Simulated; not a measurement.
# CH5BF2: the cost of one run

Method: PBE0-D4/def2-SVP; program: unnamed code, Gaussian basis.

23 further runs of the same task are left out: 1 that didn't finish, 22 set aside as unsound or not needed. Runs told in other sessions of the task aren't counted.

### 1 The starting structure

The first end: 9 atoms, charge 0, spin multiplicity 1.

Atoms are counted from 1 here; the program's logs count them from 0.

Bond lengths: B1–H2 1.191 Å, B1–F3 1.314 Å, B1–F4 1.314 Å, H5–C6 1.090 Å, C6–H7 1.089 Å, C6–H8 1.090 Å, C6–H9 1.090 Å. Angles: H2–B1–F3 121.0°, H2–B1–F4 121.0°, F3–B1–F4 118.0°, H5–C6–H7 109.1°, H5–C6–H8 109.7°, H5–C6–H9 109.8°, H7–C6–H8 109.2°, H7–C6–H9 109.2°, H8–C6–H9 109.8°.

As a file:

```xyz
9

B    -0.9476   -1.0689   -1.1774
H    -0.7746   -0.2797   -2.0525
F    -0.0981   -2.0503   -0.9741
F    -2.0030   -0.9945   -0.3985
H     0.7219    1.3897   -0.0425
C     0.7631    0.8767    0.9188
H     1.3187    1.4904    1.6271
H    -0.2475    0.7195    1.2959
H     1.2671   -0.0829    0.8031
```

The second end:

```
B    -0.56008   -0.70129    0.18070
H    -0.07807    0.55974   -2.51886
F    -0.15256   -1.82692   -0.38291
F    -1.83197   -0.39013   -0.00965
H     0.39548    1.02777   -2.18094
C     0.38474    0.17822    1.04717
H     0.09133    1.22862    1.03421
H     0.32383   -0.15832    2.08863
H     1.42730    0.08231    0.74156
```

### 2 The band at PBE0-D4/def2-SVP

neb/in.yaml reads:

```yaml
crystal:
  periodic: [false, false, false]
  atoms:
    - {symbol: B, position_ang: [-0.947638, -1.068936, -1.177439]}
    - {symbol: H, position_ang: [-0.774601, -0.279682, -2.052452]}
    - {symbol: F, position_ang: [-0.098144, -2.050311, -0.974123]}
    - {symbol: F, position_ang: [-2.002978, -0.994527, -0.398473]}
    - {symbol: H, position_ang: [0.721943, 1.389716, -0.042488]}
    - {symbol: C, position_ang: [0.763104, 0.876737, 0.918783]}
    - {symbol: H, position_ang: [1.318684, 1.490412, 1.627058]}
    - {symbol: H, position_ang: [-0.247453, 0.719451, 1.295900]}
    - {symbol: H, position_ang: [1.267083, -0.082859, 0.803133]}
basis:
  gaussian: {orbitals: def2-SVP}
hamiltonian: {xc: pbe0, dispersion: d4}
neb:
  images: 5
  climbing: true
  max_iterations: 40
  initial_path: idpp
  final_atoms:
    - {symbol: B, position_ang: [-0.560080, -0.701294, 0.180696]}
    - {symbol: H, position_ang: [-0.078071, 0.559743, -2.518860]}
    - {symbol: F, position_ang: [-0.152563, -1.826922, -0.382914]}
    - {symbol: F, position_ang: [-1.831974, -0.390127, -0.009650]}
    - {symbol: H, position_ang: [0.395485, 1.027773, -2.180940]}
    - {symbol: C, position_ang: [0.384742, 0.178222, 1.047173]}
    - {symbol: H, position_ang: [0.091332, 1.228615, 1.034212]}
    - {symbol: H, position_ang: [0.323834, -0.158322, 2.088629]}
    - {symbol: H, position_ang: [1.427296, 0.082313, 0.741556]}
```

The run is started by

```sh
dft run in.yaml --threads 4 --pin off --events-out ev --progress --plain --max-ram 9574MiB
```

**Question.** How long does this run take on 4 threads of Arm Neoverse N1, shared host?

About 2.7 min.
